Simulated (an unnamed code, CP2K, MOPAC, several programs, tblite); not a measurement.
Energy against volume for BeSnP2 as one 4-atom ordering (P3m1) on the wurtzite lattice, at fixed shape and fractional coordinates, computed by several methods (PBE and r2SCAN, where shown, with plane waves in the unnamed code); the cell shown is that of r2SCAN. With free coordinates or axes held, a curve is too stiff, and on another method's shape its minimum isn't the method's own volume. Space group P3m1 (No. 156), trigonal; a = 3.818 Å, c = 6.366 Å in the conventional setting, 20.09 Å³ an atom. Be has 4 P at 2.25–2.27 Å; Sn has 4 P at 2.46–2.51 Å; P has 1 Be at 2.27 Å and 3 Sn at 2.51 Å; P has 3 Be at 2.25 Å and 1 Sn at 2.46 Å. Values at 0 K without nuclear motion; spin polarisation is off, and the phase may be a hypothetical one. Energies count from each curve's lowest point; fits are third-order Birch-Murnaghan.

```yaml
crystal:
  lattice:
    - [3.81786, 0.00000, 0.00000]
    - [-1.90893, 3.30637, 0.00000]
    - [0.00000, 0.00000, 6.36641]
  atoms:
    - { symbol: Be, position: [0.33333, 0.66667, 0.97839] }
    - { symbol: Sn, position: [0.66667, 0.33333, 0.52483] }
    - { symbol: P, position: [0.33333, 0.66667, 0.33530] }
    - { symbol: P, position: [0.66667, 0.33333, 0.91148] }
```

Task: PBE, on the shape of its own relaxed cell, gives
```
V (Å³/atom)  E (meV/atom)
     19.094         19.62
     19.703          4.71
     20.313          0.00
     20.922          4.01
     21.531         15.42
```
What equilibrium volume and bulk modulus follow?

Result: V₀ = 20.32 Å³ an atom and B₀ = 76 GPa.

PM7 (MOPAC), on the shape of the cell shown, as a cluster of 72 atoms at the zone centre:
```csv
V (Å³/atom),E (meV/atom)
17.680,97.93
18.886,7.50
20.091,0.00
21.297,42.25
22.502,107.88
```
The points scatter about the fit by more than 0.3 meV an atom, so no fit is quoted.

GFN1-xTB (tblite), on the shape of the cell shown, as a cluster of 72 atoms at the zone centre:
```tsv
V (Å³/atom)	E (meV/atom)
17.680	42.86
18.886	0.00
20.091	2.32
21.297	36.12
22.502	90.00
```
V₀ = 19.38 Å³ an atom and B₀ = 82 GPa.

Task: r2SCAN, on the shape of its own relaxed cell, gives
```csv
V (Å³/atom),E (meV/atom)
18.886,21.01
19.488,5.03
20.091,0.00
20.694,4.33
21.297,16.64
```
What equilibrium volume and bulk modulus follow?

Result: V₀ = 20.10 Å³ an atom and B₀ = 83 GPa.

PBE/DZVP (CP2K), on the shape of the cell shown:
```tsv
V (Å³/atom)	E (meV/atom)
17.680	133.31
18.886	42.08
20.091	2.26
21.297	0.00
22.502	25.90
```
V₀ = 20.76 Å³ an atom and B₀ = 73 GPa.

Wall times: PBE single point in the unnamed code (5 runs, 4 atoms), 2.2 to 2.3 s each on 2 threads; r2SCAN single point in the unnamed code (5 runs, 4 atoms), 4.8 to 5.7 s each on 2 threads. They ran on Arm Neoverse V1. The hosts were shared, and the unnamed code was a development build.
